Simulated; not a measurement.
# TaGe3: what a guessed cell relaxes into, part 3 of 4

Aim: relax a trial structure of TaGe3 and see where it ends.

DFT PBE, scalar-relativistic, plane waves, PAW.

**4. Relaxation on the finer mesh**

The end of the coarse run is made exact in the group found at a tolerance of 0.06 Å and reduced to its primitive cell.

Input file input.yaml:

```yaml
crystal:
  lattice:
    - [7.244939315, 0.0, 0.0]
    - [0.0, 7.244939315, 0.0]
    - [0.0, 0.0, 7.244939315]
  atoms:
    - { symbol: Ta, position: [0.0, 0.0, 0.0] }
    - { symbol: Ta, position: [0.5, 0.5, 0.5] }
    - { symbol: Ge, position: [0.8425592804, 0.5, 0.5] }
    - { symbol: Ge, position: [0.1574407196, 0.5, 0.5] }
    - { symbol: Ge, position: [0.5, 0.8425592804, 0.5] }
    - { symbol: Ge, position: [0.5, 0.1574407196, 0.5] }
    - { symbol: Ge, position: [0.5, 0.5, 0.8425592804] }
    - { symbol: Ge, position: [0.5, 0.5, 0.1574407196] }
basis:
  ecutwfc: 420
kpoints:
  mp_grid: { grid: [6, 6, 6] }
hamiltonian:
  xc: pbe
scf:
  occupations: { method: gaussian, width: 0.1 }
output:
  forces: true
  stress: true
  eigenvalues: true
  write_density: true
  write_potential: true
  elf: true
  volumetric_format: npy
relax:
  adjacent_minimum: "off"
  f_tol: 0.01
  max_steps: 80
  cell: { stress_tol: 0.05 }
```

The run is started by

```console
$ dft run input.yaml --threads 1 --pin off --max-ram 2560MiB --backend cpu --events-out ev --progress --plain --runs-dir out
```

Log:

```text
Warning: RAYON_NUM_THREADS=1 ignored (pool sized by the plan → 1); use --threads N
Engine: dft, x86_64-unknown-linux-gnu
Pseudopotentials: kind: paw
Pseudopotential: Ta, paw, valence charge 13, recommended cutoff 420 eV (normal), Ta.paw
Pseudopotential: Ge, paw, valence charge 14, recommended cutoff 420 eV (normal), Ge.paw
Functional definition: PBE
  parameter kappa = 0.804
  parameter beta = 0.06672455060314922
  exchange = pbe_x(kappa = kappa, mu = beta*pi^2/3)
  correlation = pbe_c(beta = beta)
Crystal: 8 atoms, lattice volume = 380.281 Å³
Basis set: ecut = 420 eV, 7441 PW (Γ), exchange–correlation on 100×100×100 points (8 copies of the dense FFT grid, shifted against one another)
Bands: 66, of which v1, the nominal top of the filled ones, is band 55 counted from 1 (54 counted from 0)
Symmetry: 48 space group operations
Space group: Pm-3m (ITA 221), of the structure as read, at distance tolerance 7.2e-5 Å
k-points: 20 of 216
Non-local potential: Ta, projectors of the file, l = 0: 3, l = 1: 2, l = 2: 2, l = 3: 1
Non-local potential: Ge, projectors of the file, l = 0: 2, l = 1: 2, l = 2: 3, l = 3: 1
PAW form: soft (Blöchl's): semilocal exchange-correlation on the pseudo side does not see the compensation charge
PAW one-centre angular grid: Ta, 590 points (default); XC on 64 Gauss nodes
PAW one-centre angular grid: Ge, 590 points (default); XC on 64 Gauss nodes
Initial density: superposition of atomic densities (neutral atoms: chi_scale 0, normalization atom), corrected by the library's trained network
Initial wavefunctions: pseudopotential atomic-orbital guess
Functional: x = pbe(κ = 0.804, μ = 0.2195149727645171), c = pbe(β = 0.06672455060314922)
SCF iter   1: F=—  HF=-45619.321912 eV  |F-HF|=—  |Δ(HF+E_count)|=         —  Δρ=2.63e-2  dr2=1.41e1  ethr=1.77e-3  ⟨swp⟩=6.2  Hψ=4419  notcnv=0
preconditioner: auto → LDOS  [metal: Δε(μ)=0.019 eV  Ē_g=5.169 eV  σ=0.100 eV  W_gap=0.11  n_scr=80 (ndim 8)  ℏωp=11.1 eV  f_vac=0.323  D(μ)=16.38/eV (n_scr^D=146)  β→1.0]
SCF iter   2: F=—  HF=-45618.885936 eV  |F-HF|=—  |Δ(HF+E_count)|=   4.36e-1  Δρ=2.73e-3  dr2=7.79e-2  ethr=1.77e-3  ⟨swp⟩=2.0  Hψ=1721  notcnv=0  defer=13
SCF iter   3: F=—  HF=-45618.902382 eV  |F-HF|=—  |Δ(HF+E_count)|=   1.64e-2  Δρ=2.09e-3  dr2=6.55e-2  ethr=7.08e-5  ⟨swp⟩=2.0  Hψ=1811  notcnv=0  defer=14
SCF iter   4: F=—  HF=-45618.900393 eV  |F-HF|=—  |Δ(HF+E_count)|=   1.99e-3  Δρ=1.14e-3  dr2=2.06e-2  ethr=5.95e-5  ⟨swp⟩=1.8  Hψ=1390  notcnv=0  defer=14
SCF iter   5: F=—  HF=-45618.900146 eV  |F-HF|=—  |Δ(HF+E_count)|=   2.47e-4  Δρ=2.81e-4  dr2=5.91e-4  ethr=1.87e-5  ⟨swp⟩=1.6  Hψ=1327  notcnv=0  defer=14
SCF iter   6: F=—  HF=-45618.900150 eV  |F-HF|=—  |Δ(HF+E_count)|=   4.14e-6  Δρ=4.05e-5  dr2=1.59e-5  ethr=5.37e-7  ⟨swp⟩=2.0  Hψ=1753  notcnv=0  defer=14
SCF iter   7: F=—  HF=-45618.900113 eV  |F-HF|=—  |Δ(HF+E_count)|=   3.68e-5  Δρ=2.10e-5  dr2=2.80e-6  ethr=1.44e-8  ⟨swp⟩=2.0  Hψ=2304  notcnv=0  defer=14
SCF iter   8: F=—  HF=-45618.900113 eV  |F-HF|=—  |Δ(HF+E_count)|=   6.29e-7  Δρ=9.92e-6  dr2=1.23e-6  ethr=2.55e-9  ⟨swp⟩=2.0  Hψ=2242  notcnv=0  defer=14
SCF iter   9: F=—  HF=-45618.900113 eV  |F-HF|=—  |Δ(HF+E_count)|=   2.01e-7  Δρ=5.40e-6  dr2=3.64e-7  ethr=1.12e-9  ⟨swp⟩=2.0  Hψ=1390  notcnv=0  defer=14
SCF iter  10: F=-45618.900113 eV  HF=-45618.900113 eV  |F-HF|=9.34e-9  |Δ(HF+E_count)|=   2.02e-8  Δρ=2.59e-6  dr2=1.13e-8  ethr=9.09e-11  ⟨swp⟩=10.0  Hψ=8066  notcnv=0
SCF 1 converged in 10 iterations: F = -45618.900113 eV  dr2 = 1.13e-8
relax step   1: F+E_penalty+E_count = -45618.90011295 eV  Δ(F+E_penalty+E_count) = +0.000e0 eV  max|allowed force component| = 7.398e-2 eV/Å  Δτ_max = 0.0000 Å  P = +0.211 GPa  Ω = 380.281 Å³  (10 SCF iters, dr2 threshold 1.00e-7 eV, accepted)
Crystal: 8 atoms, lattice volume = 382.166 Å³
Basis set: ecut = 420 eV, 7497 PW (Γ), exchange–correlation on 100×100×100 points (8 copies of the dense FFT grid, shifted against one another)
Initial density: handed on by an earlier stage of this run
Initial wavefunctions: those handed on with the density
iter 1 solved again at ethr=1.77e-5 eV; its pass at ethr=3.10e-3 eV (dr2=1.95e-2 eV) is discarded
SCF iter   1: F=—  HF=-45618.902672 eV  |F-HF|=—  |Δ(HF+E_count)|=         —  Δρ=9.16e-4  dr2=1.96e-2  ethr=1.77e-5  ⟨swp⟩=1.0  Hψ=4309  notcnv=0
preconditioner: auto → LDOS  [metal: Δε(μ)=0.009 eV  Ē_g=5.087 eV  σ=0.100 eV  W_gap=0.05  n_scr=80 (ndim 8)  ℏωp=11.1 eV  f_vac=0.312  D(μ)=33.49/eV (n_scr^D=436)  β→1.0]
SCF iter   2: F=—  HF=-45618.902072 eV  |F-HF|=—  |Δ(HF+E_count)|=   6.00e-4  Δρ=1.79e-4  dr2=6.68e-4  ethr=1.77e-5  ⟨swp⟩=1.4  Hψ=1328  notcnv=0
SCF iter   3: F=—  HF=-45618.902084 eV  |F-HF|=—  |Δ(HF+E_count)|=   1.19e-5  Δρ=5.70e-5  dr2=5.06e-5  ethr=6.07e-7  ⟨swp⟩=2.0  Hψ=1515  notcnv=0
SCF iter   4: F=—  HF=-45618.902027 eV  |F-HF|=—  |Δ(HF+E_count)|=   5.63e-5  Δρ=1.16e-5  dr2=5.32e-7  ethr=4.60e-8  ⟨swp⟩=2.0  Hψ=1525  notcnv=0
SCF iter   5: F=-45618.902029 eV  HF=-45618.902029 eV  |F-HF|=4.01e-8  |Δ(HF+E_count)|=   1.34e-6  Δρ=4.86e-6  dr2=4.86e-8  ethr=3.11e-10  ⟨swp⟩=10.8  Hψ=9320  notcnv=0
SCF 2 converged in 5 iterations: F = -45618.902029 eV  dr2 = 4.86e-8
relax step   2: F+E_penalty+E_count = -45618.90202871 eV  Δ(F+E_penalty+E_count) = -1.916e-3 eV  max|allowed force component| = 3.205e-2 eV/Å  Δτ_max = 0.0013 Å  P = +0.073 GPa  Ω = 382.166 Å³  energy of the carried Pulay correction = -1.627e-4 eV  (5 SCF iters, dr2 threshold 3.42e-7 eV, accepted)
Crystal: 8 atoms, lattice volume = 383.102 Å³
iter 1 solved again at ethr=6.42e-6 eV; its pass at ethr=3.10e-3 eV (dr2=7.06e-3 eV) is discarded
SCF iter   1: F=—  HF=-45618.902484 eV  |F-HF|=—  |Δ(HF+E_count)|=         —  Δρ=5.57e-4  dr2=7.08e-3  ethr=6.42e-6  ⟨swp⟩=1.0  Hψ=4311  notcnv=0
preconditioner: auto → LDOS  [metal: Δε(μ)=0.008 eV  Ē_g=5.084 eV  σ=0.100 eV  W_gap=0.05  n_scr=80 (ndim 8)  ℏωp=11.1 eV  f_vac=0.314  D(μ)=33.38/eV (n_scr^D=436)  β→1.0]
SCF iter   2: F=—  HF=-45618.902299 eV  |F-HF|=—  |Δ(HF+E_count)|=   1.85e-4  Δρ=1.05e-4  dr2=2.51e-4  ethr=6.42e-6  ⟨swp⟩=1.0  Hψ=1320  notcnv=0
SCF iter   3: F=—  HF=-45618.902305 eV  |F-HF|=—  |Δ(HF+E_count)|=   6.06e-6  Δρ=1.51e-5  dr2=2.72e-6  ethr=2.28e-7  ⟨swp⟩=1.0  Hψ=1320  notcnv=0
SCF iter   4: F=—  HF=-45618.902270 eV  |F-HF|=—  |Δ(HF+E_count)|=   3.43e-5  Δρ=5.83e-6  dr2=2.96e-7  ethr=5.84e-11  ⟨swp⟩=11.6  Hψ=9894  notcnv=0
SCF iter   5: F=-45618.902271 eV  HF=-45618.902271 eV  |F-HF|=3.77e-9  |Δ(HF+E_count)|=   1.42e-7  Δρ=2.43e-6  dr2=4.12e-8  ethr=5.84e-11  ⟨swp⟩=8.2  Hψ=7864  notcnv=0
SCF 3 converged in 5 iterations: F = -45618.902271 eV  dr2 = 4.12e-8
relax step   3: F+E_penalty+E_count = -45618.90227060 eV  Δ(F+E_penalty+E_count) = -2.419e-4 eV  max|allowed force component| = 6.358e-3 eV/Å  Δτ_max = 0.0012 Å  P = +0.006 GPa  Ω = 383.102 Å³  energy of the carried Pulay correction = -2.432e-4 eV  (5 SCF iters, dr2 threshold 6.42e-8 eV, accepted)
Initial wavefunctions: pseudopotential atomic-orbital guess (no wavefunctions were taken with the density)
iter 1 solved again at ethr=1.20e-6 eV; its pass at ethr=3.10e-3 eV (dr2=1.31e-3 eV) is discarded
SCF iter   1: F=—  HF=-45618.869807 eV  |F-HF|=—  |Δ(HF+E_count)|=         —  Δρ=2.94e-4  dr2=6.08e-5  ethr=1.20e-6  ⟨swp⟩=3.0  Hψ=7190  notcnv=0
preconditioner: auto → LDOS  [metal: Δε(μ)=0.008 eV  Ē_g=5.089 eV  σ=0.100 eV  W_gap=0.05  n_scr=80 (ndim 8)  ℏωp=11.1 eV  f_vac=0.313  D(μ)=33.18/eV (n_scr^D=388)  β→1.0]
SCF iter   2: F=—  HF=-45618.902855 eV  |F-HF|=—  |Δ(HF+E_count)|=   3.30e-2  Δρ=4.41e-5  dr2=2.47e-5  ethr=5.52e-8  ⟨swp⟩=3.0  Hψ=1926  notcnv=0
SCF iter   3: F=—  HF=-45618.902748 eV  |F-HF|=—  |Δ(HF+E_count)|=   1.06e-4  Δρ=2.45e-5  dr2=3.13e-6  ethr=2.24e-8  ⟨swp⟩=2.0  Hψ=1567  notcnv=0
SCF iter   4: F=—  HF=-45618.902496 eV  |F-HF|=—  |Δ(HF+E_count)|=   2.53e-4  Δρ=1.76e-5  dr2=2.90e-6  ethr=2.85e-9  ⟨swp⟩=2.0  Hψ=1520  notcnv=0
SCF iter   5: F=—  HF=-45618.902515 eV  |F-HF|=—  |Δ(HF+E_count)|=   1.92e-5  Δρ=1.04e-5  dr2=9.00e-7  ethr=2.63e-9  ⟨swp⟩=2.0  Hψ=1414  notcnv=0
SCF iter   6: F=—  HF=-45618.902517 eV  |F-HF|=—  |Δ(HF+E_count)|=   2.09e-6  Δρ=5.16e-6  dr2=1.28e-7  ethr=8.18e-10  ⟨swp⟩=3.0  Hψ=2412  notcnv=0
SCF iter   7: F=—  HF=-45618.902517 eV  |F-HF|=—  |Δ(HF+E_count)|=   3.31e-7  Δρ=2.00e-6  dr2=8.51e-9  ethr=1.16e-10  ⟨swp⟩=2.0  Hψ=2313  notcnv=0
SCF iter   8: F=—  HF=-45618.902517 eV  |F-HF|=—  |Δ(HF+E_count)|=   4.46e-8  Δρ=1.22e-6  dr2=1.57e-8  ethr=7.73e-12  ⟨swp⟩=2.0  Hψ=2460  notcnv=0
SCF iter   9: F=—  HF=-45618.902517 eV  |F-HF|=—  |Δ(HF+E_count)|=   1.33e-8  Δρ=6.37e-7  dr2=4.64e-9  ethr=7.73e-12  ⟨swp⟩=3.0  Hψ=2657  notcnv=0
SCF iter  10: F=—  HF=-45618.902517 eV  |F-HF|=—  |Δ(HF+E_count)|=  8.37e-10  Δρ=1.75e-7  dr2=1.19e-10  ethr=4.22e-12  ⟨swp⟩=3.0  Hψ=2657  notcnv=0
SCF iter  11: F=-45618.902517 eV  HF=-45618.902517 eV  |F-HF|=1.46e-11  |Δ(HF+E_count)|=  5.24e-10  Δρ=8.99e-8  dr2=2.23e-11  ethr=1.00e-12  ⟨swp⟩=6.0  Hψ=6159  notcnv=0
SCF 4 converged in 11 iterations: F = -45618.902517 eV  dr2 = 2.23e-11
relax step   4: F+E_penalty+E_count = -45618.90251736 eV  Δ(F+E_penalty+E_count) = -2.468e-4 eV  max|allowed force component| = 6.359e-3 eV/Å  Δτ_max = 0.0000 Å  P = +0.007 GPa  Ω = 383.102 Å³  stress off target by 6.50e-3 GPa  SCF on the basis re-selected at this cell (its energy is not comparable with the rows above)  (11 SCF iters)
basis re-selected at this cell: Δ(F+E_penalty+E_count) = -2.468e-4 eV, ΔP = +0.000 GPa vs the last step (what re-selecting the basis moved, of the pressure what is left beyond the Pulay correction that the steps carried, after the strain that the cell walked since its last selection, with what the two solves' SCF thresholds leave and, on support functions, any second-order correction that the steps lacked; it is no measure of the basis error at this ecutwfc). This SCF's stress stands 6.50e-3 GPa from its target on what of the cell is left free (relax.cell.stress_tol is 5.00e-2 GPa) and its largest allowed force component is 6.36e-3 eV/Å (relax.f_tol is 1.00e-2 eV/Å): within both
SCF converged after 11 iterations
Free energy (F): -45618.902517 eV
Harris-Foulkes:  -45618.902517 eV  (|F-HF|=1.46e-11)
Internal energy: -45618.736883 eV  (E = F + TS)
E sigma→0 (E₀):  -45618.819700 eV
Entropy (-TS):   -0.165635 eV (-20.704 meV/atom)
Fermi energy:    2.541249 eV
--- Per-component energies (eV) ---
  E_band       = -2026.608123
  E_kinetic    = 1376.645286
  E_local      = -24503.988954  (includes V_loc(G=0)·N_el)
  E_nonlocal   = 2527.299561
  E_hartree    = 10709.136556
  E_xc         = -873.125971
  E_vxc        = -771.492346  (∫ρ·V_xc dr)
  E_paw        = -28895.827727  (= ΣΔE_a)
  E_vpaw       = -2073.347465  (= ΣTr[D̂ρ^β])
  E_aug_tail   = 0.002100  (compensation charges beyond the density's cutoff)
  E_ewald      = -5958.877734
  E_smearing   = -0.165635  (= −TS)
  E_closure    = 0.000000  (closes the sum)
  Σ components = -45618.902517   (vs F -45618.902517, Δ=0.00e0)
--- Forces (eV/Å), atoms counted from 1 ---
  atom   1  Ta    -0.00000000     0.00000000    -0.00000000
  atom   2  Ta     0.00000000    -0.00000000     0.00000000
  atom   3  Ge     0.00635868     0.00000000     0.00000000
  atom   4  Ge    -0.00635868    -0.00000000    -0.00000000
  atom   5  Ge     0.00000000     0.00635868    -0.00000000
  atom   6  Ge    -0.00000000    -0.00635868     0.00000000
  atom   7  Ge     0.00000000    -0.00000000     0.00635868
  atom   8  Ge    -0.00000000     0.00000000    -0.00635868
  max |Σ_I F_I| component: 1.13e-17 eV/Å
--- Stress (GPa, compression-positive) ---
        0.006504       0.000000      -0.000000
        0.000000       0.006504      -0.000000
       -0.000000      -0.000000       0.006504
  P = ⅓ Tr σ = 0.0065 GPa (0.065 kbar)
--- Band table (eV; the first three rows and the last of 20) ---
  k-point 0: bands = ["-67.0836", "-65.3576", "-33.4761", "-33.4761", "-33.4761", "-31.9951", "-31.9951", "-31.9951", "-22.2452", "-22.2444", "-22.2444", "-22.0864", "-22.0864", "-22.0864", "-22.0858", "-22.0858", "-22.0858", "-22.0806", "-22.0806", "-22.0780", "-22.0780", "-22.0780", "-22.0730", "-22.0614", "-22.0576", "-22.0576", "-22.0576", "-22.0569", "-22.0569", "-21.9419", "-21.9419", "-21.9419", "-21.9235", "-21.9235", "-21.9235", "-21.8377", "-21.8377", "-21.8377", "-7.7516", "-6.7953", "-6.7953", "-3.6995", "-3.6995", "-3.6995", "-2.0516", "-0.3584", "-0.3584", "0.7746", "0.7746", "0.7746", "0.9776", "1.7286", "1.7286", "1.7286", "2.1021", "2.1021", "2.1021", "2.5610", "2.5610", "2.5898", "2.5898", "2.5898", "5.9249", "5.9249", "5.9249", "6.2265"]
  k-point 1: bands = ["-67.0836", "-65.3576", "-33.4761", "-33.4761", "-33.4761", "-31.9952", "-31.9951", "-31.9951", "-22.2449", "-22.2444", "-22.2389", "-22.0868", "-22.0868", "-22.0864", "-22.0864", "-22.0860", "-22.0860", "-22.0806", "-22.0797", "-22.0781", "-22.0780", "-22.0780", "-22.0733", "-22.0611", "-22.0577", "-22.0577", "-22.0576", "-22.0572", "-22.0569", "-21.9419", "-21.9403", "-21.9403", "-21.9244", "-21.9244", "-21.9235", "-21.8434", "-21.8377", "-21.8377", "-7.7092", "-6.8113", "-6.7951", "-3.9973", "-3.6959", "-3.6959", "-1.7551", "-0.3583", "-0.2426", "0.5836", "0.5836", "0.7767", "0.9130", "1.8230", "1.8230", "1.9393", "2.0460", "2.3518", "2.3518", "2.5709", "2.5869", "2.6096", "2.6213", "2.6213", "5.4371", "5.6977", "5.6977", "6.1908"]
  k-point 2: bands = ["-67.0836", "-65.3576", "-33.4761", "-33.4761", "-33.4761", "-31.9953", "-31.9951", "-31.9951", "-22.2449", "-22.2444", "-22.2270", "-22.0878", "-22.0878", "-22.0872", "-22.0864", "-22.0861", "-22.0861", "-22.0806", "-22.0782", "-22.0778", "-22.0778", "-22.0778", "-22.0742", "-22.0603", "-22.0580", "-22.0580", "-22.0579", "-22.0577", "-22.0569", "-21.9419", "-21.9363", "-21.9363", "-21.9271", "-21.9271", "-21.9235", "-21.8551", "-21.8377", "-21.8377", "-7.6121", "-6.8536", "-6.7946", "-4.4223", "-3.6888", "-3.6888", "-1.4069", "-0.3580", "0.0236", "0.3353", "0.3353", "0.7810", "0.9363", "1.8371", "1.8371", "1.9573", "2.4309", "2.5810", "2.5916", "2.6823", "2.6823", "2.6833", "3.0417", "3.0417", "4.8115", "5.1007", "5.1007", "5.3184"]
  k-point 19: bands = ["-67.0836", "-65.3576", "-33.4761", "-33.4761", "-33.4761", "-31.9954", "-31.9954", "-31.9954", "-22.2207", "-22.2207", "-22.2207", "-22.0964", "-22.0964", "-22.0964", "-22.0810", "-22.0788", "-22.0788", "-22.0788", "-22.0782", "-22.0782", "-22.0782", "-22.0765", "-22.0765", "-22.0610", "-22.0610", "-22.0583", "-22.0583", "-22.0583", "-22.0535", "-21.9316", "-21.9316", "-21.9316", "-21.9298", "-21.9298", "-21.9298", "-21.8619", "-21.8611", "-21.8611", "-6.8776", "-6.8776", "-6.8776", "-6.0311", "-3.7809", "-3.7809", "-0.1618", "-0.1618", "-0.1618", "0.6112", "0.6112", "0.6112", "1.0588", "2.5649", "2.5649", "2.5649", "2.6161", "2.6161", "3.0280", "3.0280", "3.0280", "3.7884", "3.7884", "3.7884", "4.2112", "4.2112", "4.5395", "4.8892"]
--- Relaxed structure (3 steps of the walk, 3 accepted, 1 SCFs on fresh bases) ---
  F+E_penalty+E_count = -45618.90251736 eV   max|allowed force component| = 6.359e-3 eV/Å   (the final SCF, on the basis selected at the relaxed cell)
  cell:  # Å, volume = 383.1016 Å³
    - [7.262809791875465, -7.864213939581212e-34, 3.6913657267422018e-34]
    - [-7.864213939581212e-34, 7.262809791875465, 1.6049416203226965e-35]
    - [3.6913657267422018e-34, 1.6049416203226965e-35, 7.262809791875465]
  atoms:
    - { symbol: Ta, position: [-7.482479323469051e-21, -3.741239661734539e-21, -3.741239661734517e-21] }
    - { symbol: Ta, position: [0.49999999999999994, 0.49999999999999994, 0.49999999999999994] }
    - { symbol: Ge, position: [0.8422134547322223, 0.49999999999999994, 0.49999999999999994] }
    - { symbol: Ge, position: [0.15778654526777763, 0.49999999999999994, 0.49999999999999994] }
    - { symbol: Ge, position: [0.49999999999999994, 0.8422134547322223, 0.49999999999999994] }
    - { symbol: Ge, position: [0.49999999999999994, 0.15778654526777763, 0.49999999999999994] }
    - { symbol: Ge, position: [0.49999999999999994, 0.49999999999999994, 0.8422134547322223] }
    - { symbol: Ge, position: [0.49999999999999994, 0.49999999999999994, 0.15778654526777763] }
```

It took 85 s on 1 thread of Intel Xeon 6975P-C (Granite Rapids), shared host; peak memory 0.81 GiB.

Step by step:

| step | energy from step 1 (eV/cell) | largest force component (eV/Å) | pressure (GPa) | volume (Å³) |
| --- | --- | --- | --- | --- |
| 1 | 0.0000 | 0.0740 | 0.21 | 380.28 |
| 2 | -0.0019 | 0.0320 | 0.07 | 382.17 |
| 3 | -0.0022 | 0.0064 | 0.01 | 383.10 |
| 4 | -0.0024 | 0.0064 | 0.01 | 383.10 |

Step 1 is the start. Step 4 repeats the geometry before it on a plane-wave basis chosen anew for that cell, so its energy need not be comparable with the rows above.

|  | before | after | change |
| --- | --- | --- | --- |
| a (Å) | 7.245 | 7.263 | +0.2 % |
| b (Å) | 7.245 | 7.263 | +0.2 % |
| c (Å) | 7.245 | 7.263 | +0.2 % |
| volume (Å³/atom) | 47.54 | 47.89 | +0.7 % |
| shortest distance (Å) | 2.281 | 2.292 | +0.5 % |
| space group (0.01 Å) | Pm-3m | Pm-3m | same |

Forces and stress were held to the start's 48 operations: a distortion of lower symmetry was not tested.

Density in a lattice plane of the grid's cell (edges 7.26 and 7.26 Å, at 0.500 of the third edge), which holds Ta and Ge.

Ten even steps from '0' (-0.01 e/Å³) to '9' (41.30 e/Å³):
```
000000000000000000000000
000000000001210000000000
000000000003930000000000
000000000001410000000000
000000000000000000000000
000000000000000000000000
000000000000000000000000
000000000000000000000000
000131000001110000013100
000692000001010000029600
000131000001110000013100
000000000000000000000000
000000000000000000000000
000000000000000000000000
000000000000000000000000
000000000001410000000000
000000000003930000000000
000000000001210000000000
000000000000000000000000
000000000000000000000000
```
Columns run along the first of these edges and rows up along the second, over one cell in 24 and 20 even steps from the bottom left corner. Atoms in the plane (fractional): Ta at (0.50, 0.50), Ge at (0.84, 0.50), Ge at (0.16, 0.50), Ge at (0.50, 0.84), Ge at (0.50, 0.16).

ELF in the same plane.

Ten even steps from '0' (0.00) to '9' (0.69):
```
000001357766666775310000
000001356542124565310000
000001366530103566310000
111101257641014675210111
333322357876567875322333
666666556888888865566666
887667875433333457876678
975446785248984258764457
974102685499799458620147
972011585595159558511027
974102685499799458620147
975446785248984258764457
887667875433333457876678
666666556888888865566666
333322357876567875322333
111101257641014675210111
000001366530103566310000
000001356542124565310000
000001357766666775310000
000001357999999975310000
```
Columns run along the first of these edges and rows up along the second, over one cell in 24 and 20 even steps from the bottom left corner. Atoms in the plane (fractional): Ta at (0.50, 0.50), Ge at (0.84, 0.50), Ge at (0.16, 0.50), Ge at (0.50, 0.84), Ge at (0.50, 0.16).

Both are smooth fields of the valence electrons: close to the nuclei they are not physical.

Outside the cores ELF peaks at 0.68 between the atoms, 1.3 Å from Ge; 0.62 beside Ge, off the lines to its neighbours, 1.2 Å from Ge.

(Part 3 of 4 ends here.)
